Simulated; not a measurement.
# Tl2Br3: a trial structure relaxed, part 2 of 3

Aim: relax Tl2Br3 from this start, A-type sesquioxide type (P-3m1, No. 164), and see where it ends.

DFT PBE, scalar-relativistic, plane waves, PAW. The steps go on from the part before.

### Step 3. A loose first relaxation

input.yaml

```yaml
crystal:
  lattice:
    - [4.7441384224, 0.0, 0.0]
    - [-2.3720692112, 4.1085443928, 0.0]
    - [0.0, 0.0, 7.3811087638]
  atoms:
    - { symbol: Tl, position: [0.3333333333, 0.6666666667, 0.245] }
    - { symbol: Tl, position: [0.6666666667, 0.3333333333, 0.755] }
    - { symbol: Br, position: [0.0, 0.0, 0.0] }
    - { symbol: Br, position: [0.3333333333, 0.6666666667, 0.645] }
    - { symbol: Br, position: [0.6666666667, 0.3333333333, 0.355] }
basis:
  ecutwfc: 420
kpoints:
  mp_grid: { grid: [6, 6, 4] }
hamiltonian:
  xc: pbe
scf:
  occupations: { method: gaussian, width: 0.1 }
  lower_state_search: "off"
output:
  forces: true
  stress: true
  eigenvalues: true
relax:
  adjacent_minimum: "off"
  f_tol: 0.04
  max_steps: 70
  cell: { stress_tol: 0.4 }
```

On the command line:

```sh
dft run input.yaml --threads 1 --pin off --max-ram 2560MiB --backend cpu --events-out ev --progress --plain --runs-dir out
```

Standard output:

```text
Warning: RAYON_NUM_THREADS=1 ignored (pool sized by the plan → 1); use --threads N
Engine: dft, aarch64-unknown-linux-gnu
Pseudopotentials: kind: paw
Pseudopotential: Tl, paw, valence charge 13, recommended cutoff 420 eV (normal), Tl.paw
Pseudopotential: Br, paw, valence charge 7, recommended cutoff 420 eV (normal), Br.paw
Functional definition: PBE
  parameter kappa = 0.804
  parameter beta = 0.06672455060314922
  exchange = pbe_x(kappa = kappa, mu = beta*pi^2/3)
  correlation = pbe_c(beta = beta)
Crystal: 5 atoms, lattice volume = 143.869 Å³
Basis set: ecut = 420 eV, 2803 PW (Γ), exchange–correlation on 64×64×100 points (8 copies of the dense FFT grid, shifted against one another)
Bands: 29, of which v1, the nominal top of the filled ones, is band 24 counted from 1 (23 counted from 0)
Symmetry: 12 space group operations
Space group: P-3m1 (ITA 164), of the structure as read, at distance tolerance 5.2e-5 Å
k-points: 24 of 144
Non-local potential: Tl, projectors of the file, l = 0: 2, l = 1: 2, l = 2: 2, l = 3: 1
Non-local potential: Br, projectors of the file, l = 0: 2, l = 1: 2, l = 2: 2
PAW form: soft (Blöchl's): semilocal exchange-correlation on the pseudo side does not see the compensation charge
PAW one-centre angular grid: Tl, 590 points (default); XC on 64 Gauss nodes
PAW one-centre angular grid: Br, 110 points (default); XC on 64 Gauss nodes
Initial density: superposition of atomic densities (neutral atoms: chi_scale 0, normalization atom), corrected by the library's trained network
Initial wavefunctions: pseudopotential atomic-orbital guess
Functional: x = pbe(κ = 0.804, μ = 0.2195149727645171), c = pbe(β = 0.06672455060314922)
SCF iter   1: F=—  HF=-31240.020551 eV  |F-HF|=—  |Δ(HF+E_count)|=         —  Δρ=3.58e-3  dr2=2.05e-2  ethr=1.77e-3  ⟨swp⟩=7.0  Hψ=3285  notcnv=0
preconditioner: auto → LDOS  [metal: Δε(μ)=0.040 eV  Ē_g=12.000 eV  σ=0.100 eV  W_gap=0.22  n_scr=22 (ndim 8)  ℏωp=21.2 eV  f_vac=0.043  D(μ)=3.27/eV (n_scr^D=22)  β→1.0]
SCF iter   2: F=—  HF=-31240.019468 eV  |F-HF|=—  |Δ(HF+E_count)|=   1.08e-3  Δρ=1.89e-3  dr2=1.51e-2  ethr=4.36e-5  ⟨swp⟩=2.7  Hψ=1649  notcnv=0  defer=2
SCF iter   3: F=—  HF=-31240.017034 eV  |F-HF|=—  |Δ(HF+E_count)|=   2.43e-3  Δρ=8.99e-4  dr2=2.19e-3  ethr=3.22e-5  ⟨swp⟩=2.0  Hψ=1169  notcnv=0  defer=2
SCF iter   4: F=—  HF=-31240.016506 eV  |F-HF|=—  |Δ(HF+E_count)|=   5.27e-4  Δρ=3.18e-4  dr2=4.77e-4  ethr=4.67e-6  ⟨swp⟩=2.0  Hψ=1164  notcnv=0  defer=2
SCF iter   5: F=—  HF=-31240.016412 eV  |F-HF|=—  |Δ(HF+E_count)|=   9.48e-5  Δρ=1.37e-4  dr2=7.13e-5  ethr=1.02e-6  ⟨swp⟩=2.8  Hψ=1193  notcnv=0  defer=2
SCF iter   6: F=—  HF=-31240.016401 eV  |F-HF|=—  |Δ(HF+E_count)|=   1.00e-5  Δρ=3.19e-5  dr2=4.31e-6  ethr=1.52e-7  ⟨swp⟩=2.8  Hψ=1236  notcnv=0  defer=2
SCF iter   7: F=—  HF=-31240.016401 eV  |F-HF|=—  |Δ(HF+E_count)|=   8.86e-7  Δρ=8.43e-6  dr2=1.07e-7  ethr=9.16e-9  ⟨swp⟩=2.0  Hψ=1136  notcnv=0  defer=2
SCF iter   8: F=-31240.016401 eV  HF=-31240.016401 eV  |F-HF|=2.10e-8  |Δ(HF+E_count)|=   7.06e-8  Δρ=2.96e-6  dr2=2.37e-8  ethr=2.13e-10  ⟨swp⟩=9.5  Hψ=3479  notcnv=0
SCF 1 converged in 8 iterations: F = -31240.016401 eV  dr2 = 2.37e-8
relax step   1: F+E_penalty+E_count = -31240.01640066 eV  Δ(F+E_penalty+E_count) = +0.000e0 eV  max|allowed force component| = 1.240e0 eV/Å  Δτ_max = 0.0000 Å  P = +8.632 GPa  Ω = 143.869 Å³  (8 SCF iters, dr2 threshold 1.00e-7 eV, accepted)
Crystal: 5 atoms, lattice volume = 163.266 Å³
Basis set: ecut = 420 eV, 3199 PW (Γ), exchange–correlation on 64×64×100 points (8 copies of the dense FFT grid, shifted against one another)
Initial density: handed on by an earlier stage of this run
Initial wavefunctions: those handed on with the density
iter 1 solved again at ethr=4.79e-4 eV; its pass at ethr=3.10e-3 eV (dr2=2.25e-1 eV) is discarded
SCF iter   1: F=—  HF=-31240.936213 eV  |F-HF|=—  |Δ(HF+E_count)|=         —  Δρ=9.04e-3  dr2=2.26e-1  ethr=4.79e-4  ⟨swp⟩=1.1  Hψ=4094  notcnv=0
preconditioner: auto → LDOS  [metal: Δε(μ)=0.068 eV  Ē_g=11.468 eV  σ=0.100 eV  W_gap=0.36  n_scr=34 (ndim 8)  ℏωp=19.9 eV  f_vac=0.073  D(μ)=3.12/eV (n_scr^D=22)  β→1.0]
SCF iter   2: F=—  HF=-31240.960833 eV  |F-HF|=—  |Δ(HF+E_count)|=   2.46e-2  Δρ=1.02e-2  dr2=3.50e-1  ethr=4.79e-4  ⟨swp⟩=2.2  Hψ=1324  notcnv=0
SCF iter   3: F=—  HF=-31240.868811 eV  |F-HF|=—  |Δ(HF+E_count)|=   9.20e-2  Δρ=1.81e-3  dr2=1.30e-2  ethr=4.79e-4  ⟨swp⟩=2.0  Hψ=1327  notcnv=0  defer=1
SCF iter   4: F=—  HF=-31240.865292 eV  |F-HF|=—  |Δ(HF+E_count)|=   3.52e-3  Δρ=7.85e-4  dr2=1.17e-3  ethr=2.77e-5  ⟨swp⟩=2.1  Hψ=1190  notcnv=0  defer=1
SCF iter   5: F=—  HF=-31240.865094 eV  |F-HF|=—  |Δ(HF+E_count)|=   1.97e-4  Δρ=3.38e-4  dr2=3.15e-4  ethr=2.48e-6  ⟨swp⟩=2.3  Hψ=1258  notcnv=0  defer=1
SCF iter   6: F=—  HF=-31240.864981 eV  |F-HF|=—  |Δ(HF+E_count)|=   1.13e-4  Δρ=4.67e-5  dr2=5.31e-6  ethr=6.69e-7  ⟨swp⟩=2.0  Hψ=1214  notcnv=0  defer=1
SCF iter   7: F=-31240.864982 eV  HF=-31240.864982 eV  |F-HF|=1.14e-7  |Δ(HF+E_count)|=   5.35e-7  Δρ=9.57e-6  dr2=2.48e-7  ethr=1.06e-9  ⟨swp⟩=6.5  Hψ=3865  notcnv=0
SCF 2 converged in 7 iterations: F = -31240.864982 eV  dr2 = 2.48e-7
relax step   2: F+E_penalty+E_count = -31240.86498183 eV  Δ(F+E_penalty+E_count) = -8.486e-1 eV  max|allowed force component| = 2.052e-1 eV/Å  Δτ_max = 0.1837 Å  P = +2.079 GPa  Ω = 163.266 Å³  energy of the carried Pulay correction = -3.003e-3 eV  (7 SCF iters, dr2 threshold 5.00e-7 eV, accepted)
Crystal: 5 atoms, lattice volume = 171.489 Å³
Basis set: ecut = 420 eV, 3391 PW (Γ), exchange–correlation on 64×64×100 points (8 copies of the dense FFT grid, shifted against one another)
iter 1 solved again at ethr=2.00e-5 eV; its pass at ethr=3.10e-3 eV (dr2=9.39e-3 eV) is discarded
SCF iter   1: F=—  HF=-31240.947296 eV  |F-HF|=—  |Δ(HF+E_count)|=         —  Δρ=1.59e-3  dr2=9.40e-3  ethr=2.00e-5  ⟨swp⟩=2.0  Hψ=4077  notcnv=0
preconditioner: auto → LDOS  [metal: Δε(μ)=0.037 eV  Ē_g=11.338 eV  σ=0.100 eV  W_gap=0.20  n_scr=34 (ndim 8)  ℏωp=19.4 eV  f_vac=0.072  D(μ)=3.76/eV (n_scr^D=22)  β→1.0]
SCF iter   2: F=—  HF=-31240.945693 eV  |F-HF|=—  |Δ(HF+E_count)|=   1.60e-3  Δρ=1.45e-3  dr2=6.12e-3  ethr=2.00e-5  ⟨swp⟩=2.0  Hψ=1193  notcnv=0
SCF iter   3: F=—  HF=-31240.944442 eV  |F-HF|=—  |Δ(HF+E_count)|=   1.25e-3  Δρ=6.27e-4  dr2=1.36e-3  ethr=1.30e-5  ⟨swp⟩=2.0  Hψ=1183  notcnv=0
SCF iter   4: F=—  HF=-31240.944025 eV  |F-HF|=—  |Δ(HF+E_count)|=   4.17e-4  Δρ=2.24e-4  dr2=2.25e-4  ethr=2.90e-6  ⟨swp⟩=2.9  Hψ=1206  notcnv=0
SCF iter   5: F=—  HF=-31240.943938 eV  |F-HF|=—  |Δ(HF+E_count)|=   8.65e-5  Δρ=8.23e-5  dr2=1.30e-5  ethr=4.79e-7  ⟨swp⟩=2.0  Hψ=1161  notcnv=0
SCF iter   6: F=-31240.943934 eV  HF=-31240.943934 eV  |F-HF|=8.78e-8  |Δ(HF+E_count)|=   4.03e-6  Δρ=1.01e-5  dr2=2.65e-7  ethr=1.06e-9  ⟨swp⟩=5.1  Hψ=3799  notcnv=0
SCF 3 converged in 6 iterations: F = -31240.943934 eV  dr2 = 2.65e-7
relax step   3: F+E_penalty+E_count = -31240.94393430 eV  Δ(F+E_penalty+E_count) = -7.895e-2 eV  max|allowed force component| = 7.637e-2 eV/Å  Δτ_max = 0.0257 Å  P = +0.766 GPa  Ω = 171.489 Å³  energy of the carried Pulay correction = -4.139e-3 eV  (6 SCF iters, dr2 threshold 5.00e-7 eV, accepted)
Crystal: 5 atoms, lattice volume = 177.674 Å³
Basis set: ecut = 420 eV, 3537 PW (Γ), exchange–correlation on 64×64×100 points (8 copies of the dense FFT grid, shifted against one another)
iter 1 solved again at ethr=1.05e-5 eV; its pass at ethr=3.10e-3 eV (dr2=4.95e-3 eV) is discarded
SCF iter   1: F=—  HF=-31240.968507 eV  |F-HF|=—  |Δ(HF+E_count)|=         —  Δρ=1.07e-3  dr2=5.05e-3  ethr=1.05e-5  ⟨swp⟩=2.0  Hψ=4168  notcnv=0
preconditioner: auto → LDOS  [metal: Δε(μ)=0.028 eV  Ē_g=11.240 eV  σ=0.100 eV  W_gap=0.16  n_scr=34 (ndim 8)  ℏωp=19.1 eV  f_vac=0.074  D(μ)=3.87/eV (n_scr^D=22)  β→1.0]
SCF iter   2: F=—  HF=-31240.967142 eV  |F-HF|=—  |Δ(HF+E_count)|=   1.37e-3  Δρ=7.41e-4  dr2=1.25e-3  ethr=1.05e-5  ⟨swp⟩=2.5  Hψ=1181  notcnv=0
SCF iter   3: F=—  HF=-31240.966960 eV  |F-HF|=—  |Δ(HF+E_count)|=   1.82e-4  Δρ=3.88e-4  dr2=5.62e-4  ethr=2.66e-6  ⟨swp⟩=2.2  Hψ=1189  notcnv=0
SCF iter   4: F=—  HF=-31240.966781 eV  |F-HF|=—  |Δ(HF+E_count)|=   1.79e-4  Δρ=2.15e-4  dr2=1.36e-4  ethr=1.20e-6  ⟨swp⟩=2.0  Hψ=1192  notcnv=0
SCF iter   5: F=—  HF=-31240.966767 eV  |F-HF|=—  |Δ(HF+E_count)|=   1.39e-5  Δρ=5.20e-5  dr2=9.16e-6  ethr=2.90e-7  ⟨swp⟩=2.0  Hψ=1194  notcnv=0
SCF iter   6: F=-31240.966766 eV  HF=-31240.966766 eV  |F-HF|=5.85e-8  |Δ(HF+E_count)|=   1.81e-6  Δρ=7.94e-6  dr2=1.46e-7  ethr=1.06e-9  ⟨swp⟩=4.8  Hψ=3572  notcnv=0
SCF 4 converged in 6 iterations: F = -31240.966766 eV  dr2 = 1.46e-7
relax step   4: F+E_penalty+E_count = -31240.96676564 eV  Δ(F+E_penalty+E_count) = -2.283e-2 eV  max|allowed force component| = 4.828e-2 eV/Å  Δτ_max = 0.0153 Å  P = +0.078 GPa  Ω = 177.674 Å³  energy of the carried Pulay correction = -4.947e-3 eV  (6 SCF iters, dr2 threshold 5.00e-7 eV, accepted)
Crystal: 5 atoms, lattice volume = 180.498 Å³
Basis set: ecut = 420 eV, 3549 PW (Γ), exchange–correlation on 64×64×100 points (8 copies of the dense FFT grid, shifted against one another)
iter 1 solved again at ethr=6.60e-5 eV; its pass at ethr=3.10e-3 eV (dr2=3.10e-2 eV) is discarded
SCF iter   1: F=—  HF=-31240.997451 eV  |F-HF|=—  |Δ(HF+E_count)|=         —  Δρ=2.76e-3  dr2=3.09e-2  ethr=6.60e-5  ⟨swp⟩=1.4  Hψ=4128  notcnv=0
preconditioner: auto → LDOS  [metal: Δε(μ)=0.032 eV  Ē_g=11.248 eV  σ=0.100 eV  W_gap=0.18  n_scr=34 (ndim 8)  ℏωp=18.9 eV  f_vac=0.075  D(μ)=3.82/eV (n_scr^D=22)  β→1.0]
SCF iter   2: F=—  HF=-31241.000277 eV  |F-HF|=—  |Δ(HF+E_count)|=   2.83e-3  Δρ=3.19e-3  dr2=3.47e-2  ethr=6.57e-5  ⟨swp⟩=2.0  Hψ=1320  notcnv=0
SCF iter   3: F=—  HF=-31240.990728 eV  |F-HF|=—  |Δ(HF+E_count)|=   9.55e-3  Δρ=5.92e-4  dr2=1.17e-3  ethr=6.57e-5  ⟨swp⟩=2.2  Hψ=1183  notcnv=0
SCF iter   4: F=—  HF=-31240.990494 eV  |F-HF|=—  |Δ(HF+E_count)|=   2.34e-4  Δρ=1.52e-4  dr2=1.35e-4  ethr=2.50e-6  ⟨swp⟩=2.1  Hψ=1192  notcnv=0
SCF iter   5: F=—  HF=-31240.990568 eV  |F-HF|=—  |Δ(HF+E_count)|=   7.40e-5  Δρ=6.68e-5  dr2=1.10e-5  ethr=2.87e-7  ⟨swp⟩=3.0  Hψ=1319  notcnv=0
SCF iter   6: F=-31240.990565 eV  HF=-31240.990565 eV  |F-HF|=1.02e-8  |Δ(HF+E_count)|=   3.42e-6  Δρ=1.34e-5  dr2=3.93e-7  ethr=1.05e-9  ⟨swp⟩=5.2  Hψ=3712  notcnv=0
SCF 5 converged in 6 iterations: F = -31240.990565 eV  dr2 = 3.93e-7
relax step   5: F+E_penalty+E_count = -31240.99056458 eV  Δ(F+E_penalty+E_count) = -2.380e-2 eV  max|allowed force component| = 2.463e-2 eV/Å  Δτ_max = 0.0480 Å  P = -0.052 GPa  Ω = 180.498 Å³  energy of the carried Pulay correction = -5.304e-3 eV  (6 SCF iters, dr2 threshold 4.93e-7 eV, accepted)
Crystal: 5 atoms, lattice volume = 181.894 Å³
Basis set: ecut = 420 eV, 3551 PW (Γ), exchange–correlation on 64×64×100 points (8 copies of the dense FFT grid, shifted against one another)
iter 1 solved again at ethr=3.63e-5 eV; its pass at ethr=3.10e-3 eV (dr2=1.71e-2 eV) is discarded
SCF iter   1: F=—  HF=-31241.003574 eV  |F-HF|=—  |Δ(HF+E_count)|=         —  Δρ=1.98e-3  dr2=1.71e-2  ethr=3.63e-5  ⟨swp⟩=2.7  Hψ=4560  notcnv=0
preconditioner: auto → LDOS  [metal: Δε(μ)=0.017 eV  Ē_g=11.281 eV  σ=0.100 eV  W_gap=0.09  n_scr=36 (ndim 8)  ℏωp=18.9 eV  f_vac=0.079  D(μ)=3.93/eV (n_scr^D=22)  β→1.0]
SCF iter   2: F=—  HF=-31241.004920 eV  |F-HF|=—  |Δ(HF+E_count)|=   1.35e-3  Δρ=2.21e-3  dr2=1.62e-2  ethr=3.63e-5  ⟨swp⟩=2.0  Hψ=1195  notcnv=0
SCF iter   3: F=—  HF=-31241.000362 eV  |F-HF|=—  |Δ(HF+E_count)|=   4.56e-3  Δρ=3.63e-4  dr2=5.32e-4  ethr=3.44e-5  ⟨swp⟩=2.2  Hψ=1166  notcnv=0
SCF iter   4: F=—  HF=-31241.000303 eV  |F-HF|=—  |Δ(HF+E_count)|=   5.90e-5  Δρ=1.13e-4  dr2=1.05e-4  ethr=1.13e-6  ⟨swp⟩=2.5  Hψ=1218  notcnv=0
SCF iter   5: F=—  HF=-31241.000286 eV  |F-HF|=—  |Δ(HF+E_count)|=   1.70e-5  Δρ=5.20e-5  dr2=7.35e-6  ethr=2.24e-7  ⟨swp⟩=2.2  Hψ=856  notcnv=0
SCF iter   6: F=—  HF=-31241.000237 eV  |F-HF|=—  |Δ(HF+E_count)|=   4.94e-5  Δρ=1.06e-5  dr2=3.13e-7  ethr=1.56e-8  ⟨swp⟩=2.0  Hψ=1243  notcnv=0
SCF iter   7: F=—  HF=-31241.000238 eV  |F-HF|=—  |Δ(HF+E_count)|=   7.20e-7  Δρ=1.44e-6  dr2=5.02e-9  ethr=6.65e-10  ⟨swp⟩=2.1  Hψ=1224  notcnv=0
SCF iter   8: F=-31241.000238 eV  HF=-31241.000238 eV  |F-HF|=4.73e-11  |Δ(HF+E_count)|=  1.35e-10  Δρ=5.20e-7  dr2=3.65e-10  ethr=6.81e-12  ⟨swp⟩=5.2  Hψ=2799  notcnv=0
SCF 6 converged in 8 iterations: F = -31241.000238 eV  dr2 = 3.65e-10
relax step   6: F+E_penalty+E_count = -31241.00023757 eV  Δ(F+E_penalty+E_count) = -9.673e-3 eV  max|allowed force component| = 1.643e-2 eV/Å  Δτ_max = 0.0297 Å  P = -0.075 GPa  Ω = 181.894 Å³  energy of the carried Pulay correction = -5.477e-3 eV  (8 SCF iters, accepted)
Basis set: ecut = 420 eV, 3551 PW (Γ), exchange–correlation on 72×72×120 points (8 copies of the dense FFT grid, shifted against one another)
Initial wavefunctions: pseudopotential atomic-orbital guess (no wavefunctions were taken with the density)
iter 1 solved again at ethr=1.27e-7 eV; its pass at ethr=3.10e-3 eV (dr2=5.98e-5 eV) is discarded
SCF iter   1: F=—  HF=-31241.018456 eV  |F-HF|=—  |Δ(HF+E_count)|=         —  Δρ=2.61e-4  dr2=2.62e-5  ethr=1.27e-7  ⟨swp⟩=5.1  Hψ=5829  notcnv=0
preconditioner: auto → LDOS  [metal: Δε(μ)=0.016 eV  Ē_g=11.283 eV  σ=0.100 eV  W_gap=0.09  n_scr=36 (ndim 8)  ℏωp=18.9 eV  f_vac=0.077  D(μ)=3.89/eV (n_scr^D=22)  β→1.0]
SCF iter   2: F=—  HF=-31241.018603 eV  |F-HF|=—  |Δ(HF+E_count)|=   1.47e-4  Δρ=8.52e-5  dr2=1.23e-5  ethr=5.56e-8  ⟨swp⟩=2.0  Hψ=1236  notcnv=0
SCF iter   3: F=—  HF=-31241.018604 eV  |F-HF|=—  |Δ(HF+E_count)|=   1.17e-6  Δρ=1.92e-5  dr2=2.77e-7  ethr=2.63e-8  ⟨swp⟩=2.0  Hψ=1182  notcnv=0
SCF iter   4: F=—  HF=-31241.018541 eV  |F-HF|=—  |Δ(HF+E_count)|=   6.37e-5  Δρ=4.11e-6  dr2=3.76e-8  ethr=5.90e-10  ⟨swp⟩=2.0  Hψ=1192  notcnv=0
SCF iter   5: F=—  HF=-31241.018541 eV  |F-HF|=—  |Δ(HF+E_count)|=   1.11e-9  Δρ=2.15e-6  dr2=1.79e-8  ethr=8.01e-11  ⟨swp⟩=2.0  Hψ=1190  notcnv=0
SCF iter   6: F=-31241.018541 eV  HF=-31241.018541 eV  |F-HF|=9.35e-10  |Δ(HF+E_count)|=   4.57e-9  Δρ=6.77e-7  dr2=1.37e-9  ethr=6.81e-12  ⟨swp⟩=3.3  Hψ=3136  notcnv=0
SCF 7 converged in 6 iterations: F = -31241.018541 eV  dr2 = 1.37e-9
relax step   7: F+E_penalty+E_count = -31241.01854065 eV  Δ(F+E_penalty+E_count) = -1.830e-2 eV  max|allowed force component| = 1.685e-2 eV/Å  Δτ_max = 0.0000 Å  P = +0.105 GPa  Ω = 181.894 Å³  stress off target by 3.85e-1 GPa  SCF on the basis re-selected at this cell (its energy is not comparable with the rows above)  (6 SCF iters)
basis re-selected at this cell: Δ(F+E_penalty+E_count) = -1.830e-2 eV, ΔP = +0.180 GPa vs the last step (what re-selecting the basis moved, of the pressure what is left beyond the Pulay correction that the steps carried, after the strain that the cell walked since its last selection, with what the two solves' SCF thresholds leave and, on support functions, any second-order correction that the steps lacked; it is no measure of the basis error at this ecutwfc). The dense FFT grid was sized anew with the basis: this SCF ran on 36×36×60 points, the steps before it on 32×32×50, so part of this shift can come from that change (see relax.cell in the input reference). This SCF's stress stands 3.85e-1 GPa from its target on what of the cell is left free (relax.cell.stress_tol is 4.00e-1 GPa) and its largest allowed force component is 1.68e-2 eV/Å (relax.f_tol is 4.00e-2 eV/Å): within both
SCF converged after 6 iterations
Free energy (F): -31241.018541 eV
Harris-Foulkes:  -31241.018541 eV  (|F-HF|=9.35e-10)
Internal energy: -31240.999116 eV  (E = F + TS)
E sigma→0 (E₀):  -31241.008828 eV
Entropy (-TS):   -0.019425 eV (-3.885 meV/atom)
Fermi energy:    3.084568 eV
--- Per-component energies (eV) ---
  E_band       = -178.348044
  E_kinetic    = 1062.354064
  E_local      = -3160.760058  (includes V_loc(G=0)·N_el)
  E_nonlocal   = 846.630107
  E_hartree    = 1121.401908
  E_xc         = -1251.681977
  E_vxc        = -590.153112  (∫ρ·V_xc dr)
  E_paw        = -27067.794582  (= ΣΔE_a)
  E_vpaw       = -579.223471  (= ΣTr[D̂ρ^β])
  E_aug_tail   = 0.000068  (compensation charges beyond the density's cutoff)
  E_ewald      = -2791.148646
  E_smearing   = -0.019425  (= −TS)
  E_closure    = 0.000000  (closes the sum)
  Σ components = -31241.018541   (vs F -31241.018541, Δ=0.00e0)
--- Forces (eV/Å), atoms counted from 1 ---
  atom   1  Tl     0.00000000    -0.00000000     0.01684664
  atom   2  Tl    -0.00000000     0.00000000    -0.01684664
  atom   3  Br    -0.00000000    -0.00000000     0.00000000
  atom   4  Br     0.00000000    -0.00000000    -0.00018632
  atom   5  Br    -0.00000000     0.00000000     0.00018632
  max |Σ_I F_I| component: 1.85e-17 eV/Å
--- Stress (GPa, compression-positive) ---
       -0.035049       0.000000      -0.000000
       -0.000000      -0.035049      -0.000000
       -0.000000      -0.000000       0.384720
  P = ⅓ Tr σ = 0.1049 GPa (1.049 kbar)
--- Band table (eV; the first three rows and the last of 24) ---
  k-point 0: bands = ["-10.7742", "-10.4669", "-10.3850", "-6.8665", "-6.8665", "-6.8518", "-6.8518", "-6.8366", "-6.8209", "-6.8151", "-6.8151", "-6.7948", "-6.7948", "-1.3625", "-0.8949", "1.3950", "1.3950", "1.4455", "1.4455", "1.6084", "1.7783", "1.7783", "2.1780", "2.9868", "6.1532", "7.5374", "7.5374", "7.9143", "8.4129"]
  k-point 1: bands = ["-10.7533", "-10.5333", "-10.3392", "-6.8679", "-6.8679", "-6.8502", "-6.8502", "-6.8402", "-6.8186", "-6.8154", "-6.8154", "-6.7947", "-6.7947", "-1.3061", "-0.9634", "1.3813", "1.3813", "1.4689", "1.4689", "1.5759", "1.7683", "1.7683", "2.2938", "2.9701", "5.9586", "7.4201", "7.4201", "7.9137", "8.6081"]
  k-point 2: bands = ["-10.7226", "-10.5902", "-10.3127", "-6.8690", "-6.8690", "-6.8489", "-6.8489", "-6.8432", "-6.8170", "-6.8157", "-6.8157", "-6.7945", "-6.7945", "-1.2072", "-1.0744", "1.3726", "1.3726", "1.4881", "1.4881", "1.5505", "1.7576", "1.7576", "2.4209", "2.9349", "5.7895", "7.3305", "7.3305", "7.8879", "8.7824"]
  k-point 23: bands = ["-10.6068", "-10.4378", "-10.4378", "-6.8453", "-6.8332", "-6.8332", "-6.8240", "-6.8079", "-6.8079", "-6.7880", "-6.7732", "-6.7331", "-6.7331", "-1.8347", "-1.8347", "0.2961", "0.9808", "0.9808", "1.2621", "1.6063", "1.6063", "1.8402", "3.1329", "3.1329", "7.9069", "7.9069", "7.9806", "8.4531", "8.4531"]
--- Relaxed structure (6 steps of the walk, 6 accepted, 1 SCFs on fresh bases) ---
  F+E_penalty+E_count = -31241.01854065 eV   max|allowed force component| = 1.685e-2 eV/Å   (the final SCF, on the basis selected at the relaxed cell)
  cell:  # Å, volume = 181.8939 Å³
    - [4.920115946027732, 1.3949720663652115e-32, 1.292843729533361e-16]
    - [-2.460057973013866, 4.260945398824922, -6.464218647666805e-17]
    - [2.0114548381019447e-16, 7.59622479293804e-33, 8.676344300967548]
  atoms:
    - { symbol: Tl, position: [0.3333333333333333, 0.6666666666666666, 0.20444953123926082] }
    - { symbol: Tl, position: [0.6666666666666665, 0.3333333333333333, 0.795550468760739] }
    - { symbol: Br, position: [4.289492609739574e-34, -4.062604965512411e-35, 5.875551802205536e-20] }
    - { symbol: Br, position: [0.33333333333333337, 0.6666666666666666, 0.6560480531427614] }
    - { symbol: Br, position: [0.6666666666666665, 0.3333333333333333, 0.34395194685723846] }
```

Hardware: 1 thread of Arm Neoverse V1, shared host; peak memory 0.44 GiB.

The steps of the relaxation:

| step | E - E(step 1) (eV/cell) | largest force component (eV/Å) | pressure (GPa) | volume (Å³) |
| --- | --- | --- | --- | --- |
| 1 | 0.0000 | 1.2396 | 8.63 | 143.87 |
| 2 | -0.8486 | 0.2052 | 2.08 | 163.27 |
| 3 | -0.9275 | 0.0764 | 0.77 | 171.49 |
| 4 | -0.9504 | 0.0483 | 0.08 | 177.67 |
| 5 | -0.9742 | 0.0246 | -0.05 | 180.50 |
| 6 | -0.9838 | 0.0164 | -0.08 | 181.89 |
| 7 | -1.0021 | 0.0168 | 0.10 | 181.89 |

Step 1 is the start. Step 7 repeats the geometry before it on a plane-wave basis chosen anew for that cell, so its energy need not be comparable with the rows above.

|  | before | after | change |
| --- | --- | --- | --- |
| a (Å) | 4.744 | 4.920 | +3.7 % |
| b (Å) | 4.744 | 4.920 | +3.7 % |
| c (Å) | 7.381 | 8.676 | +17.5 % |
| volume (Å³/atom) | 28.77 | 36.38 | +26.4 % |
| shortest distance (Å) | 2.857 | 3.088 | +8.1 % |
| space group (0.01 Å) | P-3m1 | P-3m1 | same |

The end holds layers, chains or molecules that no bond joins, and this functional has no dispersion term, so the space between them comes out too large.

Forces and stress were held to the start's 12 operations: a distortion of lower symmetry was not tested.

(Continued in part 3 of 3.)
